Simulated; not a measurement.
# RuBr2: one candidate structure, part 2 of 3

Where does RuBr2 go from the start given, cubic Laves (C15) type (Fd-3m, No. 227)?

DFT PBE, scalar-relativistic, plane waves, PAW. The steps go on from the part before.

## 5. Variant: ecutrho_ratio 12

The input, input.yaml:

```yaml
crystal:
  lattice:
    - [0.0, 4.2927154853, 4.2927154853]
    - [4.2927154853, 0.0, 4.2927154853]
    - [4.2927154853, 4.2927154853, 0.0]
  atoms:
    - { symbol: Ru, position: [0.0, 0.0, 0.0], spin: 3.12 }
    - { symbol: Ru, position: [0.25, 0.25, 0.25], spin: 3.12 }
    - { symbol: Br, position: [0.625, 0.625, 0.625], spin: -0.18 }
    - { symbol: Br, position: [0.125, 0.625, 0.625], spin: -0.18 }
    - { symbol: Br, position: [0.625, 0.625, 0.125], spin: -0.18 }
    - { symbol: Br, position: [0.625, 0.125, 0.625], spin: -0.18 }
basis:
  ecutwfc: 420
  ecutrho_ratio: 12
kpoints:
  mp_grid: { grid: [8, 8, 8] }
hamiltonian:
  xc: pbe
scf:
  occupations: { method: gaussian, width: 0.1 }
output:
  forces: true
  eigenvalues: true
  stress: true
magnetization:
  spin_polarized: true
```

Started as:

```bash
$ dft run input.yaml --threads 1 --pin off --max-ram 2560MiB --backend cpu --events-out ev --progress --plain --runs-dir out
```

The log of the run:

```text
Warning: RAYON_NUM_THREADS=1 ignored (pool sized by the plan → 1); use --threads N
Engine: dft, aarch64-unknown-linux-gnu
Pseudopotentials: kind: paw
Pseudopotential: Ru, paw, valence charge 16, recommended cutoff 420 eV (normal), Ru.paw
Pseudopotential: Br, paw, valence charge 7, recommended cutoff 420 eV (normal), Br.paw
Functional definition: PBE
  parameter kappa = 0.804
  parameter beta = 0.06672455060314922
  exchange = pbe_x(kappa = kappa, mu = beta*pi^2/3)
  correlation = pbe_c(beta = beta)
Crystal: 6 atoms, lattice volume = 158.207 Å³
Basis set: ecut = 420 eV, 3119 PW (Γ), exchange–correlation on 144×144×144 points (8 copies of the dense FFT grid, shifted against one another)
Bands: 41, of which v1, the nominal top of the filled ones, is band 30 counted from 1 (29 counted from 0)
Symmetry: 48 space group operations
Space group: Fd-3m (ITA 227), of the structure as read, at distance tolerance 5.4e-5 Å
Magnetic group: BNS 227.128 (UNI 1630), of the structure as read, at distance tolerance 5.4e-5 Å
k-points: 29 of 512
Non-local potential: Ru, projectors of the file, l = 0: 3, l = 1: 2, l = 2: 2, l = 3: 1
Non-local potential: Br, projectors of the file, l = 0: 2, l = 1: 2, l = 2: 2
PAW form: soft (Blöchl's): semilocal exchange-correlation on the pseudo side does not see the compensation charge
PAW one-centre angular grid: Ru, 590 points (default); XC on 64 Gauss nodes
PAW one-centre angular grid: Br, 110 points (default); XC on 64 Gauss nodes
Initial density: superposition of atomic densities (chi_scale 0.1, normalization cell, long waves kept (reshape's long-wave potential 0.01 eV rms))
Starting moments: Σ|m| = 6.96 μB on 6 of 6 sites
Initial wavefunctions: pseudopotential atomic-orbital guess
Functional: x = pbe(κ = 0.804, μ = 0.2195149727645171), c = pbe(β = 0.06672455060314922)
iter 1 solved again at ethr=1.60e-3 eV; its pass at ethr=3.10e-3 eV (dr2=9.58e-1 eV) is discarded
SCF iter   1: F=—  HF=-22879.422003 eV  |F-HF|=—  |Δ(HF+E_count)|=         —  Δρ=1.33e-2 (↑9.90e-3 ↓1.33e-2)  dr2=9.52e-1  dr2_m=6.67e-2  M=5.200 μB ∫|m|=5.912 μB  β_m=0.30  ethr=1.60e-3  ⟨swp⟩=1.7  Hψ=13174  notcnv=0
Mixer restart at iter 1: flushing history
preconditioner: auto → Kerker (q_TF=auto, 2.321 Å⁻¹)  [metal: Δε(μ)=0.004 eV  Ē_g=7.596 eV  σ=0.100 eV  W_gap=0.02  n_scr=26 (ndim 8)  ℏωp=19.6 eV  f_vac=0.000  D(μ)=13.87/eV (n_scr^D=168)]
spin=Collinear: Kerker preconditioning applied to the charge; magnetization (m = ρ↑ − ρ↓) channel mixes plain (no charge-response kernel on spin).
SCF iter   2: F=—  HF=-22879.377633 eV  |F-HF|=—  |Δ(HF+E_count)|=   4.44e-2  Δρ=1.08e-2 (↑7.17e-3 ↓1.08e-2)  dr2=4.07e-1  dr2_m=5.24e-2  M=5.215 μB ∫|m|=6.038 μB  β_m=0.61  ethr=1.59e-3  ⟨swp⟩=1.5  Hψ=2497  notcnv=0
SCF iter   3: F=—  HF=-22879.429189 eV  |F-HF|=—  |Δ(HF+E_count)|=   5.16e-2  Δρ=8.87e-3 (↑1.92e-3 ↓8.87e-3)  dr2=6.93e-2  dr2_m=3.35e-2  M=5.218 μB ∫|m|=6.432 μB  β_m=0.80  ethr=6.78e-4  ⟨swp⟩=2.5  Hψ=3856  notcnv=0  defer=141
SCF iter   4: F=—  HF=-22879.521749 eV  |F-HF|=—  |Δ(HF+E_count)|=   9.26e-2  Δρ=3.35e-3 (↑9.73e-4 ↓3.35e-3)  dr2=1.83e-2  dr2_m=4.91e-3  M=5.128 μB ∫|m|=6.629 μB  β_m=0.90  ethr=1.16e-4  ⟨swp⟩=2.2  Hψ=4551  notcnv=0  defer=156
SCF iter   5: F=—  HF=-22879.523769 eV  |F-HF|=—  |Δ(HF+E_count)|=   2.02e-3  Δρ=1.66e-3 (↑3.92e-4 ↓1.66e-3)  dr2=7.61e-3  dr2_m=1.09e-3  M=5.063 μB ∫|m|=6.596 μB  β_m=0.95  ethr=3.06e-5  ⟨swp⟩=2.0  Hψ=4703  notcnv=0  defer=180
SCF iter   6: F=—  HF=-22879.527913 eV  |F-HF|=—  |Δ(HF+E_count)|=   4.14e-3  Δρ=1.03e-3 (↑1.90e-4 ↓1.03e-3)  dr2=4.49e-3  dr2_m=3.45e-4  M=5.061 μB ∫|m|=6.579 μB  β_m=0.98  ethr=1.27e-5  ⟨swp⟩=1.7  Hψ=2722  notcnv=0  defer=180
SCF iter   7: F=—  HF=-22879.528358 eV  |F-HF|=—  |Δ(HF+E_count)|=   4.45e-4  Δρ=2.33e-4 (↑4.70e-5 ↓2.33e-4)  dr2=1.13e-4  dr2_m=2.25e-5  M=5.069 μB ∫|m|=6.588 μB  β_m=0.99  ethr=7.48e-6  ⟨swp⟩=2.0  Hψ=2841  notcnv=0  defer=180
SCF iter   8: F=—  HF=-22879.528374 eV  |F-HF|=—  |Δ(HF+E_count)|=   1.59e-5  Δρ=3.10e-5 (↑1.05e-5 ↓3.10e-5)  dr2=6.42e-6  dr2_m=2.72e-7  M=5.073 μB ∫|m|=6.591 μB  β_m=0.99  ethr=1.88e-7  ⟨swp⟩=2.4  Hψ=3646  notcnv=0  defer=180
SCF iter   9: F=—  HF=-22879.528375 eV  |F-HF|=—  |Δ(HF+E_count)|=   1.19e-6  Δρ=1.08e-5 (↑3.03e-6 ↓1.08e-5)  dr2=7.12e-7  dr2_m=3.05e-8  M=5.073 μB ∫|m|=6.590 μB  β_m=1.00  ethr=1.07e-8  ⟨swp⟩=2.3  Hψ=3577  notcnv=0  defer=180
SCF iter  10: F=—  HF=-22879.528375 eV  |F-HF|=—  |Δ(HF+E_count)|=   1.33e-8  Δρ=2.58e-6 (↑5.40e-7 ↓2.58e-6)  dr2=1.46e-8  dr2_m=2.01e-9  M=5.072 μB ∫|m|=6.590 μB  β_m=1.00  ethr=1.19e-9  ⟨swp⟩=2.1  Hψ=3263  notcnv=0  defer=180
SCF iter  11: F=-22879.528375 eV  HF=-22879.528375 eV  |F-HF|=1.33e-8  |Δ(HF+E_count)|=   4.58e-9  Δρ=1.65e-6 (↑3.82e-7 ↓1.65e-6)  dr2=1.50e-8  dr2_m=8.16e-10  M=5.072 μB ∫|m|=6.590 μB  ethr=2.44e-11  ⟨swp⟩=8.0  Hψ=9428  notcnv=0
SCF 1 converged in 11 iterations: F = -22879.528375 eV  dr2 = 1.50e-8
SCF converged after 11 iterations
Magnetization: 5.0725 μB (32.5362 up, 27.4638 down)
Absolute magnetization: 6.5719 μB (∫|ρ↑−ρ↓|, with the PAW one-centre terms)
Spin contamination: 0.8802 ħ² per cell (⟨S²⟩ above its minimum at these occupations)
Per-site moments (μB) at R_I (Å): [(2.8382028439395697, 1.4682243052628754), (2.8382028439395697, 1.4682243052628756), (-0.1638059466474535, 1.252105894611054), (-0.16380594664745357, 1.252105894611054), (-0.1638059466474541, 1.252105894611054), (-0.16380594664745293, 1.252105894611054)]
Free energy (F): -22879.528375 eV
Harris-Foulkes:  -22879.528375 eV  (|F-HF|=1.33e-8)
Internal energy: -22879.486323 eV  (E = F + TS)
E sigma→0 (E₀):  -22879.507349 eV
Entropy (-TS):   -0.042053 eV (-7.009 meV/atom)
Fermi energy:    7.000249 eV
--- Per-component energies (eV) ---
  E_band       = -581.183970
  E_kinetic    = 1553.965038
  E_local      = -5197.228887  (includes V_loc(G=0)·N_el)
  E_nonlocal   = 986.675538
  E_hartree    = 1724.298081
  E_xc         = -1423.187521
  E_vxc        = -871.445945  (∫ρ·V_xc dr)
  E_paw        = -15917.110396  (= ΣΔE_a)
  E_vpaw       = -501.752454  (= ΣTr[D̂ρ^β])
  E_aug_tail   = 0.000023  (compensation charges beyond the density's cutoff)
  E_ewald      = -4606.898199
  E_smearing   = -0.042053  (= −TS)
  E_closure    = -0.000000  (closes the sum)
  Σ components = -22879.528375   (vs F -22879.528375, Δ=0.00e0)
--- Forces (eV/Å), atoms counted from 1 ---
  atom   1  Ru    -0.00000000     0.00000000     0.00000000
  atom   2  Ru    -0.00000000     0.00000000     0.00000000
  atom   3  Br     0.00000000    -0.00000000    -0.00000000
  atom   4  Br     0.00000000    -0.00000000     0.00000000
  atom   5  Br     0.00000000    -0.00000000     0.00000000
  atom   6  Br     0.00000000    -0.00000000    -0.00000000
  max |Σ_I F_I| component: 1.04e-17 eV/Å
--- Stress (GPa, compression-positive) ---
       -0.001554      -0.000000      -0.000000
        0.000000      -0.001554       0.000000
       -0.000000       0.000000      -0.001554
  P = ⅓ Tr σ = -0.0016 GPa (-0.016 kbar)
--- Band table (eV; the first three rows and the last of 58) ---
  k-point 0 ↑: bands = ["-66.2301", "-66.2292", "-36.3191", "-36.3191", "-36.3191", "-36.3121", "-36.3121", "-36.3121", "-9.1364", "-7.1847", "-7.1847", "-7.1847", "0.6012", "2.1670", "2.1670", "2.1670", "2.7601", "2.7601", "4.9436", "4.9436", "4.9436", "5.0252", "5.0252", "5.4675", "5.5158", "5.5158", "5.6947", "5.6947", "5.6947", "6.5858", "6.5858", "6.5858", "7.6129", "7.6129", "7.6129", "10.0350", "10.0350", "10.0350", "10.1961", "14.9788", "15.3914"]
  k-point 1 ↑: bands = ["-66.2301", "-66.2292", "-36.3191", "-36.3191", "-36.3189", "-36.3122", "-36.3120", "-36.3120", "-9.0935", "-7.2652", "-7.1878", "-7.1878", "0.7421", "2.1531", "2.2328", "2.2328", "2.8148", "2.8148", "4.8972", "4.8972", "4.9569", "5.0170", "5.0170", "5.4542", "5.4542", "5.6002", "5.6542", "5.6796", "5.6796", "6.4642", "6.4642", "6.5893", "7.2766", "7.5679", "7.5679", "9.2539", "10.2420", "10.2420", "11.2923", "14.6810", "15.1934"]
  k-point 2 ↑: bands = ["-66.2300", "-66.2292", "-36.3193", "-36.3193", "-36.3187", "-36.3124", "-36.3118", "-36.3118", "-8.9742", "-7.4720", "-7.1953", "-7.1953", "1.0629", "2.2263", "2.3858", "2.3858", "3.0013", "3.0013", "4.7376", "4.7376", "4.9405", "5.0055", "5.0055", "5.2995", "5.2995", "5.3860", "5.6482", "5.6482", "5.8808", "6.1382", "6.1382", "6.5976", "6.7851", "7.5215", "7.5215", "8.7263", "10.7901", "10.7901", "12.4818", "13.6927", "14.9437"]
  k-point 28 ↓: bands = ["-64.3162", "-64.3162", "-34.2758", "-34.2758", "-34.2708", "-34.2708", "-34.2657", "-34.2657", "-8.4683", "-8.4683", "-7.3899", "-7.3899", "2.3147", "2.3147", "2.5813", "2.5813", "3.9246", "3.9246", "4.1117", "4.1117", "5.4564", "5.4564", "6.2394", "6.2394", "6.4180", "6.4180", "6.8081", "6.8081", "7.1382", "7.1382", "7.5070", "7.5070", "7.6813", "7.6813", "9.4644", "9.4644", "11.6109", "11.6109", "13.5365", "13.5365", "14.8372"]
```

Wall time 34 s (1 thread of Arm Neoverse V1, shared host); peak memory 0.97 GiB.

```csv
run,ending,energy change,pressure (GPa),gap (eV),abs. moment (μB),force (eV/Å),cycles,time
step 4,converged,0,0.0,0.00,6.57,0.00,-,67 s
variant,converged,0.0 meV/atom,0.0,0.00,6.57,0.00,11,34 s
```

Changing the numerical grids hardly moves the energy: 0.0 meV/atom.

## 6. Stability test: the unmoved cell on a coarse mesh

The input, input.yaml:

```yaml
crystal:
  lattice:
    - [0.0, 4.2927154853, 4.2927154853]
    - [4.2927154853, 0.0, 4.2927154853]
    - [4.2927154853, 4.2927154853, 0.0]
  atoms:
    - { symbol: Ru, position: [0.0, 0.0, 0.0], spin: 3.12 }
    - { symbol: Ru, position: [0.25, 0.25, 0.25], spin: 3.12 }
    - { symbol: Br, position: [0.625, 0.625, 0.625], spin: -0.18 }
    - { symbol: Br, position: [0.125, 0.625, 0.625], spin: -0.18 }
    - { symbol: Br, position: [0.625, 0.625, 0.125], spin: -0.18 }
    - { symbol: Br, position: [0.625, 0.125, 0.625], spin: -0.18 }
basis:
  ecutwfc: 420
kpoints:
  mp_grid: { grid: [6, 6, 6] }
hamiltonian:
  xc: pbe
scf:
  occupations: { method: gaussian, width: 0.1 }
output:
  forces: true
  stress: true
  eigenvalues: true
  populations: true
magnetization:
  spin_polarized: true
```

Started as:

```bash
$ dft run input.yaml --threads 1 --pin off --max-ram 2560MiB --backend cpu --events-out ev --progress --plain --runs-dir out
```

The log of the run:

```text
Warning: RAYON_NUM_THREADS=1 ignored (pool sized by the plan → 1); use --threads N
Engine: dft, aarch64-unknown-linux-gnu
Pseudopotentials: kind: paw
Pseudopotential: Ru, paw, valence charge 16, recommended cutoff 420 eV (normal), Ru.paw
Pseudopotential: Br, paw, valence charge 7, recommended cutoff 420 eV (normal), Br.paw
Functional definition: PBE
  parameter kappa = 0.804
  parameter beta = 0.06672455060314922
  exchange = pbe_x(kappa = kappa, mu = beta*pi^2/3)
  correlation = pbe_c(beta = beta)
Crystal: 6 atoms, lattice volume = 158.207 Å³
Basis set: ecut = 420 eV, 3119 PW (Γ), exchange–correlation on 90×90×90 points (8 copies of the dense FFT grid, shifted against one another)
Bands: 41, of which v1, the nominal top of the filled ones, is band 30 counted from 1 (29 counted from 0)
Symmetry: 48 space group operations
Space group: Fd-3m (ITA 227), of the structure as read, at distance tolerance 5.4e-5 Å
Magnetic group: BNS 227.128 (UNI 1630), of the structure as read, at distance tolerance 5.4e-5 Å
k-points: 16 of 216
Non-local potential: Ru, projectors of the file, l = 0: 3, l = 1: 2, l = 2: 2, l = 3: 1
Non-local potential: Br, projectors of the file, l = 0: 2, l = 1: 2, l = 2: 2
PAW form: soft (Blöchl's): semilocal exchange-correlation on the pseudo side does not see the compensation charge
PAW one-centre angular grid: Ru, 590 points (default); XC on 64 Gauss nodes
PAW one-centre angular grid: Br, 110 points (default); XC on 64 Gauss nodes
Initial density: superposition of atomic densities (chi_scale 0.1, normalization cell, long waves kept (reshape's long-wave potential 0.01 eV rms))
Starting moments: Σ|m| = 6.96 μB on 6 of 6 sites
Initial wavefunctions: pseudopotential atomic-orbital guess
Functional: x = pbe(κ = 0.804, μ = 0.2195149727645171), c = pbe(β = 0.06672455060314922)
iter 1 solved again at ethr=1.54e-3 eV; its pass at ethr=3.10e-3 eV (dr2=9.21e-1 eV) is discarded
SCF iter   1: F=—  HF=-22879.407856 eV  |F-HF|=—  |Δ(HF+E_count)|=         —  Δρ=1.36e-2 (↑9.56e-3 ↓1.36e-2)  dr2=9.18e-1  dr2_m=6.93e-2  M=5.346 μB ∫|m|=5.906 μB  β_m=0.30  ethr=1.54e-3  ⟨swp⟩=1.6  Hψ=7211  notcnv=0
Mixer restart at iter 1: flushing history
preconditioner: auto → Kerker (q_TF=auto, 2.321 Å⁻¹)  [metal: Δε(μ)=0.003 eV  Ē_g=7.597 eV  σ=0.100 eV  W_gap=0.02  n_scr=26 (ndim 8)  ℏωp=19.6 eV  f_vac=0.000  D(μ)=15.91/eV (n_scr^D=180)]
spin=Collinear: Kerker preconditioning applied to the charge; magnetization (m = ρ↑ − ρ↓) channel mixes plain (no charge-response kernel on spin).
SCF iter   2: F=—  HF=-22879.363566 eV  |F-HF|=—  |Δ(HF+E_count)|=   4.43e-2  Δρ=1.13e-2 (↑6.66e-3 ↓1.13e-2)  dr2=3.86e-1  dr2_m=5.49e-2  M=5.448 μB ∫|m|=5.996 μB  β_m=0.61  ethr=1.53e-3  ⟨swp⟩=1.5  Hψ=1375  notcnv=0
SCF iter   3: F=—  HF=-22879.417850 eV  |F-HF|=—  |Δ(HF+E_count)|=   5.43e-2  Δρ=8.49e-3 (↑1.81e-3 ↓8.49e-3)  dr2=6.74e-2  dr2_m=2.97e-2  M=5.617 μB ∫|m|=6.252 μB  β_m=0.80  ethr=6.43e-4  ⟨swp⟩=2.5  Hψ=2092  notcnv=0  defer=69
SCF iter   4: F=—  HF=-22879.504818 eV  |F-HF|=—  |Δ(HF+E_count)|=   8.70e-2  Δρ=3.52e-3 (↑8.31e-4 ↓3.52e-3)  dr2=2.16e-2  dr2_m=5.06e-3  M=5.561 μB ∫|m|=6.364 μB  β_m=0.90  ethr=1.12e-4  ⟨swp⟩=2.1  Hψ=2511  notcnv=0  defer=85
SCF iter   5: F=—  HF=-22879.506808 eV  |F-HF|=—  |Δ(HF+E_count)|=   1.99e-3  Δρ=1.83e-3 (↑7.09e-4 ↓1.83e-3)  dr2=1.20e-2  dr2_m=1.34e-3  M=5.437 μB ∫|m|=6.338 μB  β_m=0.95  ethr=3.60e-5  ⟨swp⟩=2.1  Hψ=2535  notcnv=0  defer=99
SCF iter   6: F=—  HF=-22879.511812 eV  |F-HF|=—  |Δ(HF+E_count)|=   5.00e-3  Δρ=1.27e-3 (↑4.66e-4 ↓1.27e-3)  dr2=8.28e-3  dr2_m=5.36e-4  M=5.416 μB ∫|m|=6.328 μB  β_m=0.98  ethr=2.00e-5  ⟨swp⟩=1.0  Hψ=1347  notcnv=0  defer=99
SCF iter   7: F=—  HF=-22879.512241 eV  |F-HF|=—  |Δ(HF+E_count)|=   4.28e-4  Δρ=2.63e-4 (↑6.62e-5 ↓2.63e-4)  dr2=9.26e-5  dr2_m=2.95e-5  M=5.437 μB ∫|m|=6.341 μB  β_m=0.98  ethr=1.38e-5  ⟨swp⟩=2.0  Hψ=1548  notcnv=0  defer=99
SCF iter   8: F=—  HF=-22879.512268 eV  |F-HF|=—  |Δ(HF+E_count)|=   2.73e-5  Δρ=4.21e-5 (↑1.45e-5 ↓4.21e-5)  dr2=7.03e-6  dr2_m=7.16e-7  M=5.442 μB ∫|m|=6.344 μB  β_m=0.99  ethr=1.54e-7  ⟨swp⟩=2.2  Hψ=2134  notcnv=0  defer=99
SCF iter   9: F=—  HF=-22879.512269 eV  |F-HF|=—  |Δ(HF+E_count)|=   9.44e-7  Δρ=1.34e-5 (↑1.26e-5 ↓1.34e-5)  dr2=2.30e-7  dr2_m=2.05e-7  M=5.439 μB ∫|m|=6.344 μB  β_m=0.99  ethr=1.17e-8  ⟨swp⟩=2.1  Hψ=2047  notcnv=0  defer=99
SCF iter  10: F=—  HF=-22879.512269 eV  |F-HF|=—  |Δ(HF+E_count)|=   1.06e-7  Δρ=7.91e-6 (↑4.80e-6 ↓7.91e-6)  dr2=3.04e-7  dr2_m=2.78e-8  M=5.438 μB ∫|m|=6.344 μB  β_m=0.96  ethr=3.84e-10  ⟨swp⟩=2.1  Hψ=2083  notcnv=0  defer=99
SCF iter  11: F=—  HF=-22879.512269 eV  |F-HF|=—  |Δ(HF+E_count)|=   1.55e-8  Δρ=1.18e-6 (↑5.02e-7 ↓1.18e-6)  dr2=1.49e-9  dr2_m=9.15e-10  M=5.438 μB ∫|m|=6.345 μB  β_m=0.97  ethr=3.84e-10  ⟨swp⟩=2.5  Hψ=1984  notcnv=0  defer=99
SCF iter  12: F=-22879.512269 eV  HF=-22879.512269 eV  |F-HF|=2.70e-9  |Δ(HF+E_count)|=  7.17e-10  Δρ=7.37e-7 (↑1.47e-7 ↓7.37e-7)  dr2=3.05e-9  dr2_m=1.65e-10  M=5.438 μB ∫|m|=6.345 μB  ethr=2.48e-12  ⟨swp⟩=7.2  Hψ=5170  notcnv=0
SCF 1 converged in 12 iterations: F = -22879.512269 eV  dr2 = 3.05e-9
SCF converged after 12 iterations
Magnetization: 5.4379 μB (32.7190 up, 27.2810 down)
Absolute magnetization: 6.3299 μB (∫|ρ↑−ρ↓|, with the PAW one-centre terms)
Spin contamination: 0.5985 ħ² per cell (⟨S²⟩ above its minimum at these occupations)
Per-site moments (μB) at R_I (Å): [(2.8448832181121375, 1.4682243052628754), (2.8448832181121375, 1.4682243052628756), (-0.08268439806433901, 1.252105894611054), (-0.08268439806433914, 1.252105894611054), (-0.08268439806433912, 1.252105894611054), (-0.08268439806433882, 1.252105894611054)]
Free energy (F): -22879.512269 eV
Harris-Foulkes:  -22879.512269 eV  (|F-HF|=2.70e-9)
Internal energy: -22879.458726 eV  (E = F + TS)
E sigma→0 (E₀):  -22879.485498 eV
Entropy (-TS):   -0.053543 eV (-8.924 meV/atom)
Fermi energy:    6.993345 eV
--- Per-component energies (eV) ---
  E_band       = -581.438020
  E_kinetic    = 1553.839648
  E_local      = -5196.832366  (includes V_loc(G=0)·N_el)
  E_nonlocal   = 986.676125
  E_hartree    = 1723.997635
  E_xc         = -1423.123588
  E_vxc        = -871.359868  (∫ρ·V_xc dr)
  E_paw        = -15917.117602  (= ΣΔE_a)
  E_vpaw       = -501.759410  (= ΣTr[D̂ρ^β])
  E_aug_tail   = -0.000380  (compensation charges beyond the density's cutoff)
  E_ewald      = -4606.898199
  E_smearing   = -0.053543  (= −TS)
  E_closure    = -0.000000  (closes the sum)
  Σ components = -22879.512269   (vs F -22879.512269, Δ=0.00e0)
--- Forces (eV/Å), atoms counted from 1 ---
  atom   1  Ru     0.00000000    -0.00000000    -0.00000000
  atom   2  Ru    -0.00000000    -0.00000000    -0.00000000
  atom   3  Br     0.00000000     0.00000000     0.00000000
  atom   4  Br     0.00000000     0.00000000     0.00000000
  atom   5  Br    -0.00000000    -0.00000000    -0.00000000
  atom   6  Br    -0.00000000    -0.00000000    -0.00000000
  max |Σ_I F_I| component: 4.63e-18 eV/Å
--- Stress (GPa, compression-positive) ---
        0.002076      -0.000000       0.000000
        0.000000       0.002076      -0.000000
        0.000000       0.000000       0.002076
  P = ⅓ Tr σ = 0.0021 GPa (0.021 kbar)
--- Band table (eV; the first three rows and the last of 32) ---
  k-point 0 ↑: bands = ["-66.2479", "-66.2469", "-36.3364", "-36.3364", "-36.3364", "-36.3295", "-36.3295", "-36.3295", "-9.1707", "-7.2206", "-7.2206", "-7.2206", "0.5578", "2.1448", "2.1448", "2.1448", "2.7430", "2.7430", "4.9292", "4.9292", "4.9292", "5.0106", "5.0106", "5.4578", "5.4979", "5.4979", "5.6772", "5.6772", "5.6772", "6.5619", "6.5619", "6.5619", "7.5598", "7.5598", "7.5598", "10.0277", "10.0277", "10.0277", "10.1876", "14.9622", "15.3771"]
  k-point 1 ↑: bands = ["-66.2478", "-66.2469", "-36.3366", "-36.3366", "-36.3363", "-36.3296", "-36.3293", "-36.3293", "-9.0956", "-7.3594", "-7.2259", "-7.2259", "0.7970", "2.1343", "2.2567", "2.2567", "2.8427", "2.8427", "4.8433", "4.8433", "4.9440", "4.9983", "4.9983", "5.3920", "5.3920", "5.5207", "5.6531", "5.6531", "5.7596", "6.3477", "6.3477", "6.5677", "7.0190", "7.4949", "7.4949", "9.0356", "10.3861", "10.3861", "11.7200", "14.3004", "15.1735"]
  k-point 2 ↑: bands = ["-66.2477", "-66.2471", "-36.3368", "-36.3368", "-36.3359", "-36.3301", "-36.3291", "-36.3291", "-8.9039", "-7.6717", "-7.2364", "-7.2364", "1.1980", "2.4237", "2.4617", "2.4617", "3.2000", "3.2000", "4.5352", "4.5352", "4.8672", "4.9824", "4.9824", "5.1435", "5.1708", "5.1708", "5.5281", "5.5881", "5.5881", "5.9029", "5.9029", "6.5795", "7.0383", "7.4690", "7.4690", "8.5135", "11.2455", "11.2455", "12.2205", "14.1644", "14.6135"]
  k-point 15 ↓: bands = ["-64.3297", "-64.3297", "-34.2886", "-34.2886", "-34.2835", "-34.2835", "-34.2785", "-34.2785", "-8.4251", "-8.4251", "-7.3451", "-7.3451", "2.1684", "2.1684", "2.8779", "2.8779", "3.9543", "3.9543", "4.1377", "4.1377", "5.2408", "5.2408", "6.3448", "6.3448", "6.4677", "6.4677", "6.8973", "6.8973", "7.1185", "7.1185", "7.4909", "7.4909", "7.6876", "7.6876", "9.4101", "9.4101", "11.7738", "11.7738", "13.5027", "13.5027", "14.5678"]
--- Löwdin populations: 6 sites ---
  site symbol       q [e]    m [muB]
     0     Ru     15.5433     2.8893
     1     Ru     15.5433     2.8893
     2     Br      7.1626    -0.0830
     3     Br      7.1626    -0.0830
     4     Br      7.1626    -0.0830
     5     Br      7.1626    -0.0830
  spilling = 0.004386 (of n_electrons = 60.000000)
```

It took 22 s on 1 thread of Arm Neoverse V1, shared host; peak memory 0.51 GiB.

Per atom:

```csv
atom,moment in the atom's sphere (μB),Löwdin electrons
Ru1,2.84,15.54
Ru2,2.84,15.54
Br3,-0.08,7.16
Br4,-0.08,7.16
Br5,-0.08,7.16
Br6,-0.08,7.16
```

The Löwdin counts miss 0.26 of the 60 electrons, which the atomic orbitals do not span, so they are no charges.

(Continued in part 3 of 3.)
